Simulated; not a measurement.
# Yttrium, diamond under RPBE: structure, energy and stiffness

The plan for yttrium in the diamond structure: relax it, solve it on a dense k-mesh, then scale the cell to 7 volumes from 88 to 112 % of the relaxed one and try a fit of the equation of state. Spin polarisation is left out. The k-meshes are 8×8×8 for the relaxation; 12×12×12 for the dense run; 8×8×8 for the volumes.

This is Y in the diamond structure; at room conditions it is hcp.

Program: an electronic-structure code. Level of theory: DFT RPBE, plane waves (420 eV) with PAW, scalar-relativistic; PBE-made PAW files. These are calculated values, not measurements.

### Step 1. The structure to begin with

The structure is cubic, space group Fd-3m (No. 227). The conventional cell has a = 7.091 Å, b = 7.091 Å, c = 7.091 Å, α = 90.00°, β = 90.00°, γ = 90.00°. Y (site symmetry -43m) has 4 Y at 3.07 Å as nearest neighbours.

Coordinates:

```
CELL_PARAMETERS angstrom
0.00000 3.54541 3.54541
3.54541 0.00000 3.54541
3.54541 3.54541 0.00000
ATOMIC_POSITIONS crystal
Y 0.12500 0.12500 0.12500
Y 0.87500 0.87500 0.87500
```

### Step 2. Relaxation of the cell

input.yaml

```yaml
crystal:
  lattice:
    - [0.0, 3.5454148505, 3.5454148505]
    - [3.5454148505, 0.0, 3.5454148505]
    - [3.5454148505, 3.5454148505, 0.0]
  atoms:
    - { symbol: "Y", position: [0.125, 0.125, 0.125] }
    - { symbol: "Y", position: [0.875, 0.875, 0.875] }
hamiltonian:
  xc: rpbe
  pseudopotentials:
    kind: paw
    paw:
      "Y": "pseudopotentials/Y.paw"
basis:
  ecutwfc: 420
  fft_grid_basis: typed
kpoints:
  mp_grid: { grid: [8, 8, 8], shift: [0, 0, 0] }
magnetization:
  spin_polarized: false
scf:
  occupations: { method: fermi_dirac, width: 0.1 }
relax:
  max_steps: 60
  f_tol: 0.01
  cell: {}
```

Log, cut to the lines that bear on the results:

```text
Warning: RAYON_NUM_THREADS=2 ignored (pool sized by the plan → 2); use --threads N
[...]
Pseudopotentials: kind: paw
Pseudopotential: Y, paw, valence charge 11, recommended cutoff 420 eV (normal), <dir>
Functional definition: RPBE
[...]
Crystal: 2 atoms, lattice volume = 89.131 Å³
Basis set: ecut = 420 eV, 1807 PW (Γ), exchange–correlation on 72×72×72 points (8 copies of the dense FFT grid, shifted against one another)
Bands: 15, of which v1, the nominal top of the filled ones, is band 11 counted from 1 (10 counted from 0)
Symmetry: 48 space group operations
Space group: Fd-3m (ITA 227), of the structure as read, at distance tolerance 4.5e-5 Å
k-points: 29 of 512
[...]
SCF iter   1: F=—  HF=-7707.031644 eV  |F-HF|=—  |Δ(HF+E_count)|=         —  Δρ=4.40e-3  dr2=2.66e-2  ethr=1.77e-3  ⟨swp⟩=4.9  Hψ=4496  notcnv=0
[...]
relax step   1: F+E_penalty+E_count = -7707.03179397 eV  Δ(F+E_penalty+E_count) = +0.000e0 eV  max|allowed force component| = 1.388e-17 eV/Å  Δτ_max = 0.0000 Å  P = +0.834 GPa  Ω = 89.131 Å³  (6 SCF iters, dr2 threshold 1.00e-7 eV, accepted)
[...]
relax step   5: F+E_penalty+E_count = -7707.06175176 eV  Δ(F+E_penalty+E_count) = -1.689e-4 eV  max|allowed force component| = 2.082e-17 eV/Å  Δτ_max = 0.0000 Å  P = +0.003 GPa  Ω = 103.814 Å³  energy of the carried Pulay correction = -1.752e-4 eV  (7 SCF iters, accepted)
[...]
relax step   6: F+E_penalty+E_count = -7707.06187882 eV  Δ(F+E_penalty+E_count) = -1.271e-4 eV  max|allowed force component| = 1.735e-17 eV/Å  Δτ_max = 0.0000 Å  P = +0.003 GPa  Ω = 103.814 Å³  stress off target by 2.57e-3 GPa  SCF on the basis re-selected at this cell (its energy is not [...]
SCF converged after 6 iterations
Free energy (F): -7707.061879 eV
[...]
E sigma→0 (E₀):  -7706.963710 eV
Entropy (-TS):   -0.196338 eV (-98.169 meV/atom)
Fermi energy:    4.857703 eV
[...]
--- Forces (eV/Å), atoms counted from 1 ---
  atom   1  Y     -0.00000000    -0.00000000    -0.00000000
  atom   2  Y      0.00000000     0.00000000    -0.00000000
[...]
--- Stress (GPa, compression-positive) ---
        0.002569       0.000000       0.000000
        0.000000       0.002569      -0.000000
        0.000000      -0.000000       0.002569
  P = ⅓ Tr σ = 0.0026 GPa (0.026 kbar)
--- Relaxed structure (5 steps of the walk, 5 accepted, 1 SCFs on fresh bases) ---
  F+E_penalty+E_count = -7707.06187882 eV   max|allowed force component| = 1.735e-17 eV/Å   (the final SCF, on the basis selected at the relaxed cell)
  cell:  # Å, volume = 103.8141 Å³
    - [-2.3948248503440667e-33, 3.730285918142827, 3.730285918142827]
    - [3.730285918142827, -1.757903356465839e-33, 3.730285918142827]
    - [3.730285918142827, 3.730285918142827, 5.35014063454037e-34]
  atoms:
    - { symbol: Y, position: [0.12500000000000003, 0.12500000000000003, 0.12500000000000003] }
    - { symbol: Y, position: [0.8750000000000001, 0.8750000000000001, 0.8750000000000001] }
```

It took 7 s on 2 threads of Arm Neoverse V1, shared host; peak memory 0.38 GiB.

Step by step:

```tsv
step	energy change (meV/atom)	largest force (eV/Å)	pressure (GPa)	volume (Å³/atom)
1	0.00	0.0000	0.83	44.566
2	-6.23	0.0000	0.55	46.026
3	-13.25	0.0000	0.21	49.188
4	-14.89	0.0000	-0.04	52.525
5	-14.98	0.0000	0.00	51.907
6	-15.04	0.0000	0.00	51.907
```

Steps that repeat a cell are solved on a basis chosen anew, so their changes of energy are no gain of the relaxation.

Changes in the cell that was computed:

|  | before | after | change |
| --- | --- | --- | --- |
| a (Å) | 5.014 | 5.275 | +5.2 % |
| b (Å) | 5.014 | 5.275 | +5.2 % |
| c (Å) | 5.014 | 5.275 | +5.2 % |
| volume (Å³/atom) | 44.566 | 51.907 | +16.5 % |
| shortest distance (Å) | 3.070 | 3.231 | +5.2 % |
| space group (spins left aside) | Fd-3m | Fd-3m | same |

### Step 3. The energy on a finer k-mesh

input.yaml

```yaml
crystal:
  lattice:
    - [0.0, 3.7302859181, 3.7302859181]
    - [3.7302859181, 0.0, 3.7302859181]
    - [3.7302859181, 3.7302859181, 0.0]
  atoms:
    - { symbol: "Y", position: [0.125, 0.125, 0.125] }
    - { symbol: "Y", position: [0.875, 0.875, 0.875] }
hamiltonian:
  xc: rpbe
  pseudopotentials:
    kind: paw
    paw:
      "Y": "pseudopotentials/Y.paw"
basis:
  ecutwfc: 420
  fft_grid_basis: typed
kpoints:
  mp_grid: { grid: [12, 12, 12], shift: [0, 0, 0] }
magnetization:
  spin_polarized: false
scf:
  occupations: { method: fermi_dirac, width: 0.1 }
output:
  write_density: true
  write_potential: true
  elf: true
  volumetric_format: npy
```

Log, cut to the lines that bear on the results:

```text
Warning: RAYON_NUM_THREADS=2 ignored (pool sized by the plan → 2); use --threads N
[...]
[... 3 set-up lines as earlier in the session ...]
[...]
Crystal: 2 atoms, lattice volume = 103.814 Å³
Basis set: ecut = 420 eV, 2085 PW (Γ)
Bands: 15, of which v1, the nominal top of the filled ones, is band 11 counted from 1 (10 counted from 0)
[... 1 set-up line as earlier in the session ...]
Space group: Fd-3m (ITA 227), of the structure as read, at distance tolerance 4.7e-5 Å
k-points: 72 of 1728
[...]
SCF iter   1: F=—  HF=-7707.059586 eV  |F-HF|=—  |Δ(HF+E_count)|=         —  Δρ=2.99e-3  dr2=1.64e-2  ethr=1.77e-3  ⟨swp⟩=4.3  Hψ=11191  notcnv=0
[...]
SCF iter   6: F=-7707.061513 eV  HF=-7707.061513 eV  |F-HF|=4.54e-8  |Δ(HF+E_count)|=   4.00e-6  Δρ=4.80e-6  dr2=2.21e-8  ethr=4.55e-10  ⟨swp⟩=2.7  Hψ=4630  notcnv=0
[...]
SCF converged after 6 iterations
Free energy (F): -7707.061513 eV
[...]
E sigma→0 (E₀):  -7706.962602 eV
Entropy (-TS):   -0.197821 eV (-98.910 meV/atom)
Fermi energy:    4.859114 eV
[...]
--- Band table (eV; the first three rows and the last of 72) ---
  k-point 0: bands = ["-38.6742", "-38.5288", "-18.7926", "-18.7926", "-18.7926", "-18.4197", "-18.4197", "-18.4197", "1.4242", "4.9706", "4.9706", "5.1898", "5.1898", "5.1898", "6.5605", "6.5605", "6.5605", "9.0385", "9.0385"]
[...]
```

It took 3.9 s on 2 threads of Arm Neoverse V1, shared host; peak memory 0.4 GiB.

Axes a, b and c in the maps are those of this run's conventional cell (a, b, c = 7.461, 7.461, 7.461 Å).

Density in a lattice plane of the grid's cell (edges 7.46 and 7.46 Å, at 0.125 of the third edge), which holds Y.

Ten even steps from '0' (0.02 e/Å³) to '9' (3.59 e/Å³):
```
000000000000000000000000
000000000000000000000000
000000000000000000000000
000000000000000000000000
000000000000001210000000
000000000000036763100000
000000000000169996100000
000000000000169996200000
000000000000036763100000
000000000000001110000000
000000000000000000000000
000000000000000000000000
000000000000000000000000
000000000000000000000000
001210000000000000000000
036763100000000000000000
169996100000000000000000
169996200000000000000000
036763100000000000000000
001110000000000000000000
```
Columns run along the first of these edges and rows up along the second, over one cell in 24 and 20 even steps from the bottom left corner. Atoms in the plane (fractional): Y at (0.12, 0.12), Y at (0.62, 0.62).

ELF in the same plane.

Ten even steps from '0' (0.13) to '9' (0.85):
```
100000123322233233222332
321112333223333333332233
333333332233321112333223
222223222332100000123322
221112223320025652002332
110001123310289998301332
100000123200698689600232
100000123200698689600232
110001123310389998301332
221112223320025752002332
233233222332100000123322
333333332233321112333223
321112333223333333332233
100000123322222223222332
025652002332221112223320
289998301332110001123310
698689600232100000123200
698689600232100000123200
389998301332110001123310
025752002332221112223320
```
Columns run along the first of these edges and rows up along the second, over one cell in 24 and 20 even steps from the bottom left corner. Atoms in the plane (fractional): Y at (0.12, 0.12), Y at (0.62, 0.62).

Both are smooth fields of the valence electrons: close to the nuclei they are not physical.

### Step 4. At 88 % of the relaxed volume

input.yaml

```yaml
crystal:
  lattice:
    - [0.0, 3.5746732041, 3.5746732041]
    - [3.5746732041, 0.0, 3.5746732041]
    - [3.5746732041, 3.5746732041, 0.0]
  atoms:
    - { symbol: "Y", position: [0.125, 0.125, 0.125] }
    - { symbol: "Y", position: [0.875, 0.875, 0.875] }
hamiltonian:
  xc: rpbe
  pseudopotentials:
    kind: paw
    paw:
      "Y": "pseudopotentials/Y.paw"
basis:
  ecutwfc: 420
  fft_grid_basis: typed
kpoints:
  mp_grid: { grid: [8, 8, 8], shift: [0, 0, 0] }
magnetization:
  spin_polarized: false
scf:
  occupations: { method: fermi_dirac, width: 0.1 }
  lower_state_search: "off"
output:
  stress: true
```

Log, cut to the lines that bear on the results:

```text
Warning: RAYON_NUM_THREADS=2 ignored (pool sized by the plan → 2); use --threads N
[...]
[... 3 set-up lines as earlier in the session ...]
[...]
Crystal: 2 atoms, lattice volume = 91.356 Å³
Basis set: ecut = 420 eV, 1807 PW (Γ)
Bands: 15, of which v1, the nominal top of the filled ones, is band 11 counted from 1 (10 counted from 0)
[... 2 set-up lines as earlier in the session ...]
k-points: 29 of 512
[...]
SCF iter   1: F=—  HF=-7707.041527 eV  |F-HF|=—  |Δ(HF+E_count)|=         —  Δρ=4.09e-3  dr2=2.44e-2  ethr=1.77e-3  ⟨swp⟩=4.8  Hψ=4517  notcnv=0
[...]
SCF iter   6: F=-7707.041767 eV  HF=-7707.041767 eV  |F-HF|=3.18e-8  |Δ(HF+E_count)|=   3.60e-6  Δρ=4.36e-6  dr2=1.59e-8  ethr=4.55e-10  ⟨swp⟩=3.3  Hψ=2059  notcnv=0
[...]
SCF converged after 6 iterations
Free energy (F): -7707.041767 eV
[...]
E sigma→0 (E₀):  -7706.965381 eV
Entropy (-TS):   -0.152772 eV (-76.386 meV/atom)
Fermi energy:    5.864450 eV
[...]
--- Stress (GPa, compression-positive) ---
        0.610666      -0.000000      -0.000000
       -0.000000       0.610666       0.000000
       -0.000000       0.000000       0.610666
  P = ⅓ Tr σ = 0.6107 GPa (6.107 kbar)
```

It took 1.4 s on 2 threads of Arm Neoverse V1, shared host; peak memory 0.34 GiB.

### Step 5. At 92 % of the relaxed volume

input.yaml: that of step 4 with these lines changed.

```diff
@@ -2,5 +2,5 @@
   lattice:
-    - [0.0, 3.5746732041, 3.5746732041]
-    - [3.5746732041, 0.0, 3.5746732041]
-    - [3.5746732041, 3.5746732041, 0.0]
+    - [0.0, 3.6280344026, 3.6280344026]
+    - [3.6280344026, 0.0, 3.6280344026]
+    - [3.6280344026, 3.6280344026, 0.0]
   atoms:
```

Log, cut to the lines that bear on the results:

```text
Warning: RAYON_NUM_THREADS=2 ignored (pool sized by the plan → 2); use --threads N
[...]
[... 3 set-up lines as earlier in the session ...]
[...]
Crystal: 2 atoms, lattice volume = 95.509 Å³
Basis set: ecut = 420 eV, 1893 PW (Γ)
Bands: 15, of which v1, the nominal top of the filled ones, is band 11 counted from 1 (10 counted from 0)
[... 1 set-up line as earlier in the session ...]
Space group: Fd-3m (ITA 227), of the structure as read, at distance tolerance 4.6e-5 Å
k-points: 29 of 512
[...]
SCF iter   1: F=—  HF=-7707.052758 eV  |F-HF|=—  |Δ(HF+E_count)|=         —  Δρ=3.56e-3  dr2=2.08e-2  ethr=1.77e-3  ⟨swp⟩=4.7  Hψ=4518  notcnv=0
[...]
SCF iter   6: F=-7707.053634 eV  HF=-7707.053633 eV  |F-HF|=3.07e-8  |Δ(HF+E_count)|=   3.34e-6  Δρ=3.93e-6  dr2=1.17e-8  ethr=4.55e-10  ⟨swp⟩=3.2  Hψ=2048  notcnv=0
[...]
SCF converged after 6 iterations
Free energy (F): -7707.053634 eV
[...]
E sigma→0 (E₀):  -7706.968847 eV
Entropy (-TS):   -0.169572 eV (-84.786 meV/atom)
Fermi energy:    5.502322 eV
[...]
--- Stress (GPa, compression-positive) ---
        0.330994       0.000000       0.000000
       -0.000000       0.330994      -0.000000
        0.000000      -0.000000       0.330994
  P = ⅓ Tr σ = 0.3310 GPa (3.310 kbar)
```

It took 1.5 s on 2 threads of Arm Neoverse V1, shared host; peak memory 0.34 GiB.

(Continued in part 2 of 2.)
